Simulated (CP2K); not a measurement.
**CH3AlCl2S (SMILES C[S][Al]([Cl])[Cl]): MNDO**

What is the vertical ionisation energy of CH3AlCl2S at MNDO? 

The results are computed with CP2K 2026.2.

2 further runs of the same task are left out: 1 that didn't finish, 1 set aside as unsound or not needed.

## 1. The system as given

CH3AlCl2S: 8 atoms, total charge 0, spin state singlet. As SMILES, `C[S][Al]([Cl])[Cl]`. Geometry: a GFN2-xTB relaxation, a rough one for these elements and not checked as a minimum.

Bond lengths: C1–S2 1.836 Å, S2–Al3 2.205 Å, Al3–Cl4 2.024 Å, Al3–Cl5 2.034 Å, C1–H6 1.085 Å, C1–H7 1.086 Å, C1–H8 1.085 Å. Angles: C1–S2–Al3 103.9°, S2–Al3–Cl4 116.4°, S2–Al3–Cl5 120.0°, Cl4–Al3–Cl5 123.5°, S2–C1–H6 107.5°, S2–C1–H7 110.7°, S2–C1–H8 107.9°, H6–C1–H7 110.4°, H6–C1–H8 109.9°, H7–C1–H8 110.4°.

## 2. Energy and forces at MNDO

mol.inp reads:

```
&GLOBAL
  PROJECT mol
  RUN_TYPE ENERGY_FORCE
  PRINT_LEVEL MEDIUM
&END GLOBAL
&FORCE_EVAL
  METHOD Quickstep
  &DFT
    CHARGE 0
    MULTIPLICITY 1
    # Quickstep
    &QS
      METHOD MNDO
      EPS_DEFAULT 1.0E-10
      &SE
        &COULOMB
          CUTOFF [angstrom] 50
          RC_RANGE [angstrom] 0
        &END COULOMB
        &EXCHANGE
          CUTOFF [angstrom] 50
          RC_RANGE [angstrom] 0
        &END EXCHANGE
      &END SE
    &END QS
    # cluster boundary conditions
    &POISSON
      PERIODIC NONE
      POISSON_SOLVER ANALYTIC
    &END POISSON
    # SCF settings
    &SCF
      SCF_GUESS ATOMIC
      EPS_SCF 1.0E-07
      MAX_SCF 50
      &OT ON
        MINIMIZER DIIS
        PRECONDITIONER FULL_SINGLE_INVERSE
      &END OT
      &OUTER_SCF
        EPS_SCF 1.0E-07
        MAX_SCF 5
      &END OUTER_SCF
    &END SCF
    &PRINT
      &MOMENTS
        PERIODIC F
        REFERENCE COM
        MAX_MOMENT 1
      &END MOMENTS
      &MO_CUBES
        NLUMO 5
        NHOMO -1
        WRITE_CUBE F
      &END MO_CUBES
      &HIRSHFELD OFF
      &END HIRSHFELD
    &END PRINT
  &END DFT
  &SUBSYS
    # vacuum box
    &CELL
      ABC [angstrom] 15.8 15.6 17.1
      PERIODIC NONE
    &END CELL
    &COORD
      C      8.762930     6.800995    10.204705
      S      7.914390     5.999745     8.786785
      Al     7.085340     7.691605     7.640405
      Cl     6.014670     7.222175     5.987725
      Cl     7.407480     9.600255     8.265065
      H      9.785330     6.439245    10.219805
      H      8.745640     7.881595    10.100805
      H      8.250850     6.500035    11.112275
    &END COORD
  &END SUBSYS
  &PRINT
    &FORCES ON
    &END FORCES
  &END PRINT
&END FORCE_EVAL
```

The run is started by

```bash
$ OMP_NUM_THREADS=1 cp2k.psmp -i mol.inp > mol.out 2>&1
```

Log:

```text
CP2K| version string:                                       CP2K version 2026.2
[...]
 GLOBAL| Method name                                                        CP2K
[...]
 GLOBAL| Run type                                                   ENERGY_FORCE
[...]
                             - Atoms:                                          8
[...]
                             - Spherical basis functions:                     23
[...]
 Number of electrons:                                                         30
[...]
     1 OT DIIS     0.80E-01    0.0     0.26618761       -38.6524665311 -3.87E+01
[...]
    12 OT DIIS     0.80E-01    0.0     0.00000009       -42.6403649819 -2.91E-12
  *** SCF run converged in    12 steps ***
  Core-core repulsion energy [eV]:                           1669.79205856662088
  Core Hamiltonian energy [eV]:                             -1924.62442702862450
  Two-electron integral energy [eV]:                        -1810.94194168949116
  Electronic energy [eV]:                                   -2830.09539787337008
  Total energy [eV]:                                        -1160.30333930674919
  Atomic reference energy [eV]:                              1155.98042955739857
  Heat of formation [kcal/mol]:                               -99.68867494619714
[...]
 SE_DIPOLE| Moment [Debye]         -0.83124819      -0.63414941      -1.33453267
 SE_DIPOLE| Derivative [a.u.]       0.00000000       0.00000000       0.00000000
 *** WARNING in qs_scf_post_se.F:140 :: Printing of MO cube files not ***
 *** implemented for Semi-Empirical method.                           ***
 ENERGY| Total FORCE_EVAL ( QS ) energy [hartree]            -42.640364981922708
 FORCES| Atomic forces [hartree/bohr]
 FORCES|   Atom     x               y               z               |f|
 FORCES|      1 -2.93758647E-02 -3.12039172E-02 -4.94764353E-02   6.54564246E-02
 FORCES|      2  1.10640112E-02  5.96896773E-02  2.30635501E-02   6.49399512E-02
 FORCES|      3  1.86355741E-02 -4.30272254E-02  2.56020686E-02   5.34237088E-02
 FORCES|      4 -7.48753975E-03 -1.22959627E-03 -1.15636755E-02   1.38308983E-02
 FORCES|      5  3.59718832E-04  1.31498900E-02  1.45779701E-03   1.32353382E-02
 FORCES|      6  1.32879061E-02 -4.76886148E-03 -6.68476247E-04   1.41335540E-02
 FORCES|      7  9.30148757E-04  1.12907862E-02  2.21507829E-04   1.13312001E-02
 FORCES|      8 -7.41395446E-03 -3.90075323E-03  1.13636635E-02   1.41179122E-02
 FORCES| Sum     5.27355937E-16  1.00613962E-15  1.38777878E-16
 FORCES| Total atomic force                                       1.14441274E-15
[...]
```

It took 2 s on 1 thread of Intel Xeon Platinum 8259CL at 2.50GHz (Skylake/Cascade Lake), shared host; peak memory 0.19 GiB.

## 3. The doublet cation at the same level

run.inp reads:

```
&GLOBAL
    PROJECT run
    RUN_TYPE ENERGY_FORCE
    PRINT_LEVEL MEDIUM
&END

&FORCE_EVAL
    METHOD QUICKSTEP
    &DFT
        CHARGE 1
        MULTIPLICITY 2
        UKS T
        &QS
            METHOD MNDO
            EPS_DEFAULT 1.0E-10
            &SE
                &COULOMB
                    CUTOFF [angstrom] 50
                    RC_RANGE [angstrom] 0
                &END
                &EXCHANGE
                    CUTOFF [angstrom] 50
                    RC_RANGE [angstrom] 0
                &END
            &END
        &END
        &POISSON
            PERIODIC NONE
            POISSON_SOLVER ANALYTIC
        &END
        &SCF
            SCF_GUESS ATOMIC
            EPS_SCF 1.0E-07
            MAX_SCF 40
            &OT
                MINIMIZER DIIS
                PRECONDITIONER FULL_SINGLE_INVERSE
            &END
            &OUTER_SCF
                EPS_SCF 1.0E-07
                MAX_SCF 8
            &END
        &END
        &PRINT
            &MOMENTS
                PERIODIC F
                REFERENCE COM
                MAX_MOMENT 1
            &END
            &MO_CUBES
                NLUMO 3
                NHOMO -1
                WRITE_CUBE F
            &END
            &HIRSHFELD OFF
            &END
        &END
    &END
    &SUBSYS
        &CELL
            ABC 15.8 15.6 17.1
            PERIODIC NONE
        &END
        &COORD
            C      8.762930     6.800995    10.204705
            S      7.914390     5.999745     8.786785
            Al     7.085340     7.691605     7.640405
            Cl     6.014670     7.222175     5.987725
            Cl     7.407480     9.600255     8.265065
            H      9.785330     6.439245    10.219805
            H      8.745640     7.881595    10.100805
            H      8.250850     6.500035    11.112275
        &END
    &END
    &PRINT
        &FORCES ON
        &END
    &END
&END
```

The run is started by

```bash
$ OMP_NUM_THREADS=1 cp2k.psmp -i run.inp -o run.out
```

Log:

```text
CP2K| version string:                                       CP2K version 2026.2
[...]
 GLOBAL| Method name                                                        CP2K
[...]
 GLOBAL| Run type                                                   ENERGY_FORCE
[...]
                             - Atoms:                                          8
[...]
                             - Spherical basis functions:                     23
[...]
 Number of electrons:                                                         15
[...]
     1 OT DIIS     0.80E-01    0.0     0.13522350       -38.3359460970 -3.83E+01
[...]
     1 OT DIIS     0.80E-01    0.1     0.00000009       -42.2924979049 -6.39E-12
  *** SCF run converged in     1 steps ***
  Core-core repulsion energy [eV]:                           1669.79205856662088
  Core Hamiltonian energy [eV]:                             -1874.85453980983698
  Two-electron integral energy [eV]:                        -1891.54982700157871
  Electronic energy [eV]:                                   -2820.62945331062610
  Total energy [eV]:                                        -1150.83739474400545
  Atomic reference energy [eV]:                              1155.98042955739857
  Heat of formation [kcal/mol]:                               118.60120971212389
[...]
 SE_DIPOLE| Moment [Debye]         -3.28539885       3.79625034      -4.81006523
 SE_DIPOLE| Derivative [a.u.]       0.00000000       0.00000000       0.00000000
 *** WARNING in qs_scf_post_se.F:140 :: Printing of MO cube files not ***
 *** implemented for Semi-Empirical method.                           ***
 ENERGY| Total FORCE_EVAL ( QS ) energy [hartree]            -42.292497904943374
 FORCES| Atomic forces [hartree/bohr]
 FORCES|   Atom     x               y               z               |f|
 FORCES|      1 -2.27622169E-02 -2.39028948E-02 -3.99415706E-02   5.18150168E-02
 FORCES|      2  2.30114347E-02  2.61296981E-02  3.93353136E-02   5.25314586E-02
 FORCES|      3 -7.22923717E-03  4.69078076E-03 -1.07290815E-02   1.37614855E-02
 FORCES|      4  2.70540679E-04 -3.92150817E-03  1.15962260E-04   3.93253936E-03
 FORCES|      5  1.66153036E-03 -7.56468942E-04  2.43252764E-03   3.04140084E-03
 FORCES|      6  1.50860943E-02 -7.72601454E-03 -1.90883693E-03   1.70565295E-02
 FORCES|      7 -1.72392109E-04  1.24525389E-02 -1.49385595E-03   1.25430080E-02
 FORCES|      8 -9.86575385E-03 -6.96613133E-03  1.21895416E-02   1.71594000E-02
 FORCES| Sum    -3.05311332E-16  1.31838984E-16  7.21644966E-16
 FORCES| Total atomic force                                       7.94586675E-16
[...]
```

Run time: 3.6 s. Hardware: 1 thread of Intel Xeon Platinum 8259CL at 2.50GHz (Skylake/Cascade Lake), shared host; peak memory 0.19 GiB.

## 4. What came out

At MNDO:

```
                                                    quantity           value
                             singlet CH3AlCl2S: total energy    -42.64036 Eh
                            singlet CH3AlCl2S: dipole moment          1.70 D
singlet CH3AlCl2S: heat of formation at this unrelaxed shape  -99.7 kcal/mol
                 singlet CH3AlCl2S: largest force on an atom      3.366 eV/Å
                                doublet cation: total energy    -42.29250 Eh
   doublet cation: heat of formation at this unrelaxed shape  118.6 kcal/mol
                    doublet cation: largest force on an atom      2.701 eV/Å
          vertical ionisation energy (to the doublet cation)        9.466 eV
```

**Reading.** The vertical ionisation energy comes to 9.47 eV (218 kcal/mol). The largest force (singlet CH3AlCl2S) is 3.37 eV/Å: the shape isn't a stationary point for this species at this level.
